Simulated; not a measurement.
**Ni: one candidate structure**

Aim: relax Ni from this start, grey arsenic (A7) type (R-3m, No. 166), and see where it ends.

Program: an electronic-structure code. Level of theory: DFT r2SCAN, scalar-relativistic, plane waves, PAW. These are calculated values, not measurements.

**1. Starting point**

The structure is trigonal, space group R-3m (No. 166). The conventional cell has a = 3.022 Å, b = 3.022 Å, c = 8.405 Å, α = 90.00°, β = 90.00°, γ = 120.00°. Ni (site symmetry 3m) is surrounded by 3 Ni at 2.02 Å.

Structure file:

```
CELL_PARAMETERS angstrom
1.51084 0.87228 2.80166
-1.51084 0.87228 2.80166
0.00000 -1.74456 2.80166
ATOMIC_POSITIONS crystal
Ni 0.22754 0.22754 0.22754
Ni 0.77246 0.77246 0.77246
```

**2. A first look at the start**

input.yaml reads:

```yaml
crystal:
  lattice:
    - [1.5108356717, 0.8722813818, 2.8016636145]
    - [-1.5108356717, 0.8722813818, 2.8016636145]
    - [0.0, -1.7445627635, 2.8016636145]
  atoms:
    - { symbol: Ni, position: [0.22754, 0.22754, 0.22754], spin: 2.0 }
    - { symbol: Ni, position: [0.77246, 0.77246, 0.77246], spin: 2.0 }
basis:
  ecutwfc: 500
kpoints:
  mp_grid: { grid: [9, 9, 9] }
hamiltonian:
  xc: r2scan
scf:
  occupations: { method: gaussian, width: 0.1 }
  lower_state_search: "off"
output:
  forces: true
  stress: true
  eigenvalues: true
  populations: true
magnetization:
  spin_polarized: true
```

What it wrote (excerpt; [...] marks lines left out):

```text
Warning: RAYON_NUM_THREADS=1 ignored (pool sized by the plan → 1); use --threads N
[...]
Pseudopotentials: kind: paw
Pseudopotential: Ni, paw, valence charge 18, recommended cutoff 500 eV (meta_gga), Ni.paw
Functional definition: r2SCAN
[...]
Crystal: 2 atoms, lattice volume = 22.153 Å³
Basis set: ecut = 500 eV, 563 PW (Γ), exchange–correlation on 100×100×100 points (64 copies of the dense FFT grid, shifted against one another)
Bands: 24, of which v1, the nominal top of the filled ones, is band 18 counted from 1 (17 counted from 0)
Symmetry: 12 space group operations
Space group: R-3m (ITA 166), of the structure as read, at distance tolerance 2.8e-5 Å
[...]
Free energy (F): -11688.218773 eV
[...]
E sigma→0 (E₀):  -11688.212139 eV
Entropy (-TS):   -0.013268 eV (-6.634 meV/atom)
Fermi energy:    17.820591 eV
[...]
--- Forces (eV/Å), atoms counted from 1 ---
  atom   1  Ni     0.00000000     0.00000000     4.00522072
  atom   2  Ni    -0.00000000    -0.00000000    -4.00522072
[...]
--- Stress (GPa, compression-positive) ---
       42.047633       0.000000       0.000000
        0.000000      42.047633      -0.000000
        0.000000      -0.000000      28.458027
  P = ⅓ Tr σ = 37.5178 GPa (375.178 kbar)
--- Band table (eV; the first three rows and the last of 170) ---
[... band rows left out ...]
[...]
--- Löwdin populations: 2 sites ---
  site symbol       q [e]    m [muB]
     0     Ni     17.7920     0.8315
     1     Ni     17.7920     0.8315
  spilling = 0.011557 (of n_electrons = 36.000000)
```

Run time: 18 s. Hardware: 1 thread of an x86-64 CPU, shared host; peak memory 0.45 GiB.

Per atom:

| atom | moment in the atom's sphere (μB) | Löwdin electrons |
| --- | --- | --- |
| Ni1 | 0.83 | 17.79 |
| Ni2 | 0.83 | 17.79 |

The Löwdin counts miss 0.42 of the 36 electrons, which the atomic orbitals do not span, so they are no charges.

Read-out: pressure 37.5 GPa, largest force 4.01 eV/Å, gap on this mesh none (metal). Stress or forces are large, so a loose relaxation on a coarse mesh comes first.

(Part 1 of 3 ends here.)
